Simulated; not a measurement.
# TiB: the cost of one run

Program: an electronic-structure code. Level of theory: DFT PBE, scalar-relativistic, plane waves, PAW, unless a step names another level. These are calculated values, not measurements.

## 1. The starting structure

The structure is orthorhombic, space group Cmcm (No. 63). Conventional cell: a = 3.284 Å, b = 8.488 Å, c = 3.054 Å, α = 90.00°, β = 90.00°, γ = 90.00°. Ti (site symmetry m2m) is surrounded by 7 B at 2.36 to 2.53 Å. Around B (site symmetry m2m) lie 2 B at 1.82 Å and 7 Ti at 2.36 to 2.53 Å.

Structure file:

```cif
data_structure
_symmetry_space_group_name_H-M 'P 1'
_symmetry_Int_Tables_number 1
_cell_length_a 4.5507
_cell_length_b 4.5507
_cell_length_c 3.0536
_cell_angle_alpha 90.000
_cell_angle_beta 90.000
_cell_angle_gamma 137.693
_cell_volume 42.56
loop_
_atom_site_label
_atom_site_type_symbol
_atom_site_fract_x
_atom_site_fract_y
_atom_site_fract_z
_atom_site_occupancy
Ti1 Ti 0.85622 0.14378 0.75000 1
Ti2 Ti 0.14378 0.85622 0.25000 1
B1 B 0.55821 0.44179 0.75000 1
B2 B 0.44179 0.55821 0.25000 1
```

It is the end of an earlier relaxation with the same method, from a generated guess; it needn't be the stable form of this composition. At a tolerance of 0.05 Å it has space group Cmcm (No. 63); it has 10.64 Å³/atom, an uncorrected energy of -0.84 eV/atom over the elements and, on its mesh, gap none (metal).

## 2. Level of theory: PBEsol

input.yaml

```yaml
crystal:
  lattice:
    - [1.642189, -4.24402, 0.0]
    - [1.642189, 4.24402, 0.0]
    - [0.0, 0.0, 3.053598]
  atoms:
    - { symbol: Ti, position: [0.856222, 0.143778, 0.75] }
    - { symbol: Ti, position: [0.143778, 0.856222, 0.25] }
    - { symbol: B, position: [0.558213, 0.441787, 0.75] }
    - { symbol: B, position: [0.441787, 0.558213, 0.25] }
basis:
  ecutwfc: 420
kpoints:
  mp_grid: { grid: [16, 16, 16] }
  band_path:
    path:
      - [[0.0, 0.0, 0.0], [-0.5, 0.5, 0.0], [-0.287431, 0.712569, 0.0]]
      - [[0.287431, 0.287431, 0.0], [0.0, 0.0, 0.0], [0.0, 0.0, 0.5], [0.287431, 0.287431, 0.5]]
      - [[-0.287431, 0.712569, 0.5], [-0.5, 0.5, 0.5], [-0.5, 0.5, 0.0]]
      - [[0.0, 0.0, 0.0], [0.0, 0.5, 0.0], [0.0, 0.5, 0.5], [0.0, 0.0, 0.5], [-0.5, 0.5, 0.5]]
    npoints: 14
hamiltonian:
  xc: pbesol
scf:
  occupations: { method: gaussian, width: 0.1 }
  n_extra_bands: 10
output:
  forces: true
  stress: true
  eigenvalues: true
  populations: true
  dos: { projected: true, de: 0.02, nscf_kmesh: { grid: [20, 20, 20] } }
  bader: true
  write_density: true
  write_potential: true
  elf: true
  volumetric_format: npy
```

The run is started by

```
$ dft run input.yaml --threads 1 --pin off --max-ram 3072MiB --backend cpu --events-out ev --progress --plain --runs-dir out
```

Q: Estimate wall time and peak memory on 1 thread of Intel Xeon Platinum 8259CL at 2.50GHz (Skylake/Cascade Lake), shared host.

About 2.5 min, with a peak of 1.1 GiB.
